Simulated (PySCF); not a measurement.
# C₂H₈ClGaS: core binding energies at several levels of theory, part 3 of 3

PySCF 2.14.0. Atoms count from 0. The steps go on from the part before.

### 10 Core-electron binding energies: SCAN, non-relativistic

The job: settings as JSON, then the geometry in Å.

```
{"job": {"kind": "xps", "x2c": false}, "charge": 0, "multiplicity": 1}
C     -0.959664    -1.215951    -0.672993
S     -0.568989    -0.289168     0.825277
C     -0.906416     1.397481     0.278458
Ga     1.928821    -0.299777     0.697523
Cl     2.014939     0.466012    -1.387301
H     -2.027751    -1.104042    -0.903883
H     -0.327626    -0.860225    -1.499851
H     -0.736997    -2.270130    -0.462606
H     -1.971829     1.495066     0.030232
H     -0.662019     2.060038     1.119399
H     -0.267544     1.638055    -0.583759
H      2.209174    -1.838284     0.783672
H      2.277458     0.800572     1.755292
```

Level: delta-SCF UKS SCAN, pcX-2 on the ionised atom, pcseg-1 elsewhere, non-relativistic.

What it wrote:

```text
ground state, core basis on atom 0 (C), 162 functions
  cycle   1  E = -2863.97858101  |g| = 4.35e-01
  cycle   2  E = -2863.94338250  |g| = 5.50e-01
  cycle   3  E = -2864.02906330  |g| = 8.23e-02
  cycle   4  E = -2864.03128061  |g| = 2.06e-02
  cycle   5  E = -2864.03139865  |g| = 7.68e-03
  cycle   6  E = -2864.03141935  |g| = 1.97e-03
  cycle   7  E = -2864.03142305  |g| = 5.05e-04
  cycle   8  E = -2864.03141838  |g| = 2.53e-04
  E(ground) = -2864.31069548 Eh
hole in C 1s of atom 0
  cycle   1  E = -2852.73408667  |g| = 1.50e+00
  cycle   2  E = -2850.31018858  |g| = 2.36e+00
  cycle   3  E = -2852.99862973  |g| = 6.57e-01
  cycle   4  E = -2853.24915648  |g| = 3.19e-01
  cycle   5  E = -2853.30070769  |g| = 1.15e-01
  cycle   6  E = -2853.30669396  |g| = 2.96e-02
  cycle   7  E = -2853.30719075  |g| = 8.90e-03
  cycle   8  E = -2853.30724196  |g| = 4.27e-03
  cycle   9  E = -2853.30725603  |g| = 1.86e-03
  cycle  10  E = -2853.30726221  |g| = 9.08e-04
  cycle  11  E = -2853.30726158  |g| = 3.99e-04
  E(ion) = -2853.58687156 Eh   <S^2> = 0.7743   hole on atom = 1.000   binding energy = 291.810 eV
ground state, core basis on atom 1 (S), 173 functions
  cycle   1  E = -2864.06412043  |g| = 5.01e-02
  cycle   2  E = -2864.06376567  |g| = 5.61e-02
  cycle   3  E = -2864.06444920  |g| = 9.97e-03
  cycle   4  E = -2864.06447801  |g| = 2.36e-03
  cycle   5  E = -2864.06447913  |g| = 9.54e-04
  cycle   6  E = -2864.06447700  |g| = 1.18e-04
  E(ground) = -2864.33108204 Eh
hole in S 1s of atom 1
  cycle   1  E = -2772.06620003  |g| = 5.04e+00
  cycle   2  E = -2767.48203769  |g| = 3.28e+00
  cycle   3  E = -2756.03075086  |g| = 4.00e+00
  cycle   4  E = -2773.03427952  |g| = 6.02e-01
  cycle   5  E = -2773.17475854  |g| = 4.04e-01
  cycle   6  E = -2773.26774381  |g| = 1.28e-01
  cycle   7  E = -2773.27819960  |g| = 2.64e-02
  cycle   8  E = -2773.27860534  |g| = 9.78e-03
  cycle   9  E = -2773.27865587  |g| = 3.82e-03
  cycle  10  E = -2773.27866330  |g| = 9.05e-04
  cycle  11  E = -2773.27866258  |g| = 2.77e-04
  E(ion) = -2773.53679211 Eh   <S^2> = 0.7519   hole on atom = 1.000   binding energy = 2470.638 eV
hole in S 2p of atom 1
  cycle   1  E = -2857.33304383  |g| = 1.53e+00
  cycle   2  E = -2853.44237851  |g| = 2.65e+00
  cycle   3  E = -2857.35339146  |g| = 7.66e-01
  cycle   4  E = -2857.77044693  |g| = 1.43e-01
  cycle   5  E = -2857.77491680  |g| = 9.78e-02
  cycle   6  E = -2857.78029135  |g| = 2.13e-02
  cycle   7  E = -2857.78051623  |g| = 9.14e-03
  cycle   8  E = -2857.78056651  |g| = 2.91e-03
  cycle   9  E = -2857.78057332  |g| = 1.20e-03
  cycle  10  E = -2857.78057308  |g| = 7.34e-04
  cycle  11  E = -2857.78057508  |g| = 3.84e-04
  E(ion) = -2858.05437973 Eh   <S^2> = 0.7539   hole on atom = 1.001   binding energy = 170.798 eV
  2p3/2 = 170.555 eV   2p1/2 = 171.783 eV
ground state, core basis on atom 4 (Cl), 173 functions
  cycle   1  E = -2864.05415516  |g| = 3.96e-02
  cycle   2  E = -2864.05400483  |g| = 3.78e-02
  cycle   3  E = -2864.05434191  |g| = 1.15e-02
  cycle   4  E = -2864.05437850  |g| = 3.03e-03
  cycle   5  E = -2864.05437996  |g| = 5.81e-04
  cycle   6  E = -2864.05437899  |g| = 1.21e-04
  E(ground) = -2864.31536760 Eh
hole in Cl 1s of atom 4
  cycle   1  E = -2759.28022867  |g| = 5.42e+00
  cycle   2  E = -2759.90231984  |g| = 2.07e+00
  cycle   3  E = -2760.36517378  |g| = 5.88e-01
  cycle   4  E = -2760.49523170  |g| = 2.00e-01
  cycle   5  E = -2760.51490186  |g| = 8.84e-02
  cycle   6  E = -2760.51931303  |g| = 2.19e-02
  cycle   7  E = -2760.51952288  |g| = 7.92e-03
  cycle   8  E = -2760.51955578  |g| = 2.66e-03
  cycle   9  E = -2760.51955929  |g| = 7.18e-04
  cycle  10  E = -2760.51956064  |g| = 1.14e-04
  E(ion) = -2760.79152897 Eh   <S^2> = 0.7521   hole on atom = 1.000   binding energy = 2817.027 eV
hole in Cl 2p of atom 4
  cycle   1  E = -2856.03739400  |g| = 1.70e+00
  cycle   2  E = -2856.14079488  |g| = 1.18e+00
  cycle   3  E = -2856.48935334  |g| = 1.72e-01
  cycle   4  E = -2856.49899093  |g| = 1.17e-01
  cycle   5  E = -2856.50740608  |g| = 3.14e-02
  cycle   6  E = -2856.50795779  |g| = 8.23e-03
  cycle   7  E = -2856.50799691  |g| = 3.12e-03
  cycle   8  E = -2856.50800397  |g| = 6.61e-04
  cycle   9  E = -2856.50800328  |g| = 2.04e-04
  E(ion) = -2856.78002185 Eh   <S^2> = 0.7517   hole on atom = 1.001   binding energy = 205.047 eV
  2p3/2 = 204.471 eV   2p1/2 = 206.097 eV
```

Wall time 37 s (1 thread of Arm Neoverse V1, shared host); peak memory 0.59 GiB.

Binding energies by hole, beside the orbital energy of the ground state; the difference holds orbital relaxation and, for a density functional, its self-interaction error:

| hole | stands for | environment | ΔSCF (eV; 2p as the shell's mean) | −ε (eV) | ⟨S²⟩ |
| --- | --- | --- | --- | --- | --- |
| C1s on C0 | C0, C2 | methyl carbon bonded to S | 291.81 | 275.1 | 0.774 |
| S1s on S1 | S1 | sulfur bonded to 2 C, Ga | 2470.64 | 2409.0 | 0.752 |
| S2p on S1 | S1 | sulfur bonded to 2 C, Ga | 170.96 | 159.6 | 0.754 |
| Cl1s on Cl4 | Cl4 | chlorine bonded to Ga | 2817.03 | 2752.4 | 0.752 |
| Cl2p on Cl4 | Cl4 | chlorine bonded to Ga | 205.01 | 192.1 | 0.752 |

Each hole run stands for the others of its class of like atoms.

With the spin-orbit splitting: S1 2p3/2 170.55, 2p1/2 171.78 eV; Cl4 2p3/2 204.47, 2p1/2 206.10 eV. The table gives each 2p level as the mean over the whole 2p shell (two parts 2p3/2, one part 2p1/2), which differs a little from the single hole in the log.

### 11 Outcome

This closing draws on all 3 parts.

```
                                           quantity                 value
                                        point group                    Cs
               rotational constants (main isotopes)  2.44, 1.37, 1.15 GHz
                   C1s binding energies, SCAN/pcX-2          C0 291.90 eV
                   S1s binding energies, SCAN/pcX-2         S1 2478.34 eV
                   S2p binding energies, SCAN/pcX-2          S1 170.91 eV
                  Cl1s binding energies, SCAN/pcX-2        Cl4 2827.05 eV
                  Cl2p binding energies, SCAN/pcX-2         Cl4 205.00 eV
                  C1s binding energies, B3LYP/pcX-2          C0 291.95 eV
                  S1s binding energies, B3LYP/pcX-2         S1 2476.22 eV
                  S2p binding energies, B3LYP/pcX-2          S1 170.59 eV
                 Cl1s binding energies, B3LYP/pcX-2        Cl4 2824.61 eV
                 Cl2p binding energies, B3LYP/pcX-2         Cl4 204.60 eV
                   C1s binding energies, PBE0/pcX-2          C0 291.44 eV
                   S1s binding energies, PBE0/pcX-2         S1 2475.65 eV
                   S2p binding energies, PBE0/pcX-2          S1 170.45 eV
                  Cl1s binding energies, PBE0/pcX-2        Cl4 2824.00 eV
                  Cl2p binding energies, PBE0/pcX-2         Cl4 204.43 eV
                    C1s binding energies, PBE/pcX-2          C0 290.99 eV
                    S1s binding energies, PBE/pcX-2         S1 2474.26 eV
                    S2p binding energies, PBE/pcX-2          S1 170.01 eV
                   Cl1s binding energies, PBE/pcX-2        Cl4 2822.55 eV
                   Cl2p binding energies, PBE/pcX-2         Cl4 203.99 eV
                     C1s binding energies, HF/pcX-2          C0 291.88 eV
                     S1s binding energies, HF/pcX-2         S1 2479.23 eV
                     S2p binding energies, HF/pcX-2          S1 170.33 eV
                    Cl1s binding energies, HF/pcX-2        Cl4 2828.02 eV
                    Cl2p binding energies, HF/pcX-2         Cl4 204.49 eV
                   C1s binding energies, SCAN/pcX-1          C0 291.90 eV
                   S1s binding energies, SCAN/pcX-1         S1 2478.39 eV
                   S2p binding energies, SCAN/pcX-1          S1 171.08 eV
                  Cl1s binding energies, SCAN/pcX-1        Cl4 2827.06 eV
                  Cl2p binding energies, SCAN/pcX-1         Cl4 205.08 eV
               C1s binding energies, SCAN/def2-TZVP          C0 292.30 eV
               S1s binding energies, SCAN/def2-TZVP         S1 2482.47 eV
               S2p binding energies, SCAN/def2-TZVP          S1 171.35 eV
              Cl1s binding energies, SCAN/def2-TZVP        Cl4 2831.20 eV
              Cl2p binding energies, SCAN/def2-TZVP         Cl4 205.56 eV
 C1s binding energies, SCAN/pcX-2, non-relativistic          C0 291.81 eV
 S1s binding energies, SCAN/pcX-2, non-relativistic         S1 2470.64 eV
 S2p binding energies, SCAN/pcX-2, non-relativistic          S1 170.96 eV
Cl1s binding energies, SCAN/pcX-2, non-relativistic        Cl4 2817.03 eV
Cl2p binding energies, SCAN/pcX-2, non-relativistic         Cl4 205.01 eV
```

What this shows: Relaxing lowered the energy by 0.240 eV in 10 steps; the close pair that moved most is Ga3–Cl4, from 2.103 to 2.223 Å.
